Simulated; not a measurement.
**Cl2GeHI: ladder of methods at one geometry from a Python script**

How do the methods compare on Cl2GeHI, in result and in cost? Aim: a ladder of methods at one geometry, for Cl2GeHI, run from a script. SMILES: [Cl][GeH]([Cl])[I].

All numbers are computed with an electronic-structure code, driven from Python. The levels of theory stand in the script.

## Step 1: The structure

Bond lengths: Cl1–Ge2 2.160 Å, Ge2–Cl3 2.142 Å, Ge2–I4 2.491 Å, Ge2–H5 1.548 Å. Angles: Cl1–Ge2–Cl3 107.9°, Cl1–Ge2–I4 112.0°, Cl1–Ge2–H5 110.8°, Cl3–Ge2–I4 108.0°, Cl3–Ge2–H5 109.6°, I4–Ge2–H5 108.5°.

The script holds or builds the structure itself.

## Step 2: Script

cl2gehi_methods.py

```python
from pathlib import Path

import dft as az
import numpy as np

BASIS = "def2-SVP"

geometry = (
    az.Crystal.molecule()
    .atom("Cl", (-0.9332, -0.3796, 1.9027))
    .atom("Ge", (0.0765, 0.1142, 0.0579))
    .atom("Cl", (1.7159, -1.2437, -0.1771))
    .atom("I", (-1.4179, -0.1316, -1.9196))
    .atom("H", (0.6085, 1.567, 0.0947))
)

base = geometry.calculation().basis(gaussian=BASIS)

print("functional    E (Ha)        dipole (D)   HOMO (eV)  LUMO (eV)")
for name in ["hf", "revpbe", "r2scan0", "cam_b3lyp"]:
    summary = base.functional(name).forces().orbitals().run(threads=1, runs_dir="runs").report
    lines = Path(summary["orbitals_path"]).read_text().splitlines()
    field_of = lambda key: [line.split("=")[1].strip() for line in lines if line.startswith(key)]
    orbitals = [(27.211386 * float(e), s, float(n)) for e, s, n in zip(field_of("Ene="), field_of("Spin="), field_of("Occup="))]
    homo = max(e for e, _, n in orbitals if n > 0.5)
    lumo = min(e for e, _, n in orbitals if n < 0.5)
    dipole = 4.803205 * np.linalg.norm(summary["charge_distribution"]["dipole_moment_e_ang"])
    print(f"{name:10s} {summary['free_energy_ev'] / 27.211386246:14.6f} {dipole:9.3f} {homo:11.3f} {lumo:10.3f}")
```

## Step 3: The input behind the calls

The package turns the script's settings into the engine's input (first run):

```yaml
crystal:
  periodic: [false, false, false]
  atoms:
    - { symbol: Cl, position_ang: [-0.9332, -0.3796, 1.9027] }
    - { symbol: Ge, position_ang: [0.0765, 0.1142, 0.0579] }
    - { symbol: Cl, position_ang: [1.7159, -1.2437, -0.1771] }
    - { symbol: I, position_ang: [-1.4179, -0.1316, -1.9196] }
    - { symbol: H, position_ang: [0.6085, 1.567, 0.0947] }
basis:
  gaussian:
    orbitals: def2-SVP
hamiltonian:
  xc: hf
output:
  orbitals: {}
  forces: true
```

## Step 4: The run

Command:

```
$ python cl2gehi_methods.py
```

What it wrote:

```text
functional    E (Ha)        dipole (D)   HOMO (eV)  LUMO (eV)
hf           -3291.174734     1.531     -10.733      1.674
revpbe       -3294.982643     1.236      -6.857     -2.764
r2scan0      -3295.282762     1.428      -8.363     -1.963
cam_b3lyp    -3295.417765     1.339      -9.307     -0.923
```

Run time: 21 s. Hardware: 1 thread of Intel Xeon Platinum 8375C at 2.90GHz (Ice Lake), shared host; peak memory 0.37 GiB.

## Step 5: What changed from run to run

The engine's inputs for the other runs:

Run 2, against run 1:

```diff
@@ -13 +13 @@
-  xc: hf
+  xc: revpbe
```

Run 3, against run 1:

```diff
@@ -13 +13 @@
-  xc: hf
+  xc: r2scan0
```

Run 4, against run 1:

```diff
@@ -13 +13 @@
-  xc: hf
+  xc: cam_b3lyp
```

Lines on the test bed's own set-up are left out of the output.

## Step 6: The runs side by side

From the records of these 4 runs:

| run | functional | energy (eV) | SCF cycles | CPU time (s) |
| --- | --- | --- | --- | --- |
| 1 | hf | -89557.4269 | 11 | 4 |
| 2 | revpbe | -89661.0454 | 16 | 2.5 |
| 3 | r2scan0 | -89669.2120 | 16 | 7.3 |
| 4 | cam_b3lyp | -89672.8856 | 16 | 6.5 |

Totals under unlike functionals or potentials can't be compared directly.

The fields below are those of run 1.

## Step 7: Pictures from the orbitals

Orbitals, density, ELF and potential are computed afterwards from the orbital file.

Frontier orbitals at Hartree-Fock/def2-SVP, with the share of their density that lies nearest to each atom:

| orbital | energy (eV) | lies on |
| --- | --- | --- |
| HOMO | -10.73 | I4 91 % |
| LUMO | 1.67 | I4 36 %; Ge2 34 %; Cl1 11 % |

ELF in a plane through or near 3 of the atoms.

Ten even steps from ' ' (0.00) to '@' (0.90):
```
                                                        
                                                        
                  ..::------::..                        
              ..==++####%%%%##++..                      
            ..--**%%@@%%@@@@@@##::                      
            ::++%%@@**++::##@@##::    ..----....        
            ::++%%@@==++**==%%**..  ..++****++==..      
            ..==##%%@@****%%##--  ..**%%@@@@%%**--..    
                ..--++****==--::==**##****##@@%%++::    
                    ..::......::####--==++--++##++--    
            ::--========::....--%%**--##**##==**++::    
          ..++##%%%%%%%%**--::--####--++##====##++::    
          --##@@@@====::%%##::..--####****##%%##==::    
          --##@@%%::##--@@%%--  ..++%%@@@@@@%%**--..    
          ::++##@@##++%%@@%%--    ::**##%%##**==..      
            --++##%%@@@@%%##::      --======::..        
            ..::==++####**==..                          
                  ........                              
                                                        
                                                        
```
The map spans 9.9 Å across and 8.9 Å up, centred on the molecule. Atoms in the plane (x, y in Å): Cl1 (-1.3, -1.6), Cl3 (-0.8, 1.8), I4 (2.3, -0.3).

## Step 8: Results

| quantity | value |
| --- | --- |
| runs compared | 4 |
| HOMO-LUMO gap of the mean field (Hartree-Fock/def2-SVP) | 12.41 eV |

In words: All 4 runs converged, in 11 to 16 cycles. The geometry is a force-field or estimated start, not a minimum of this method, and the basis set is short of its limit. A lower total doesn't mark the better method: functionals have no common bound, and MP2 and coupled cluster aren't variational. def2 sets replace the cores of elements past krypton by effective core potentials. Levels such as HOMO and LUMO are orbital energies: with these approximate functionals they aren't the ionisation energy and electron affinity, and their gap isn't the fundamental gap.
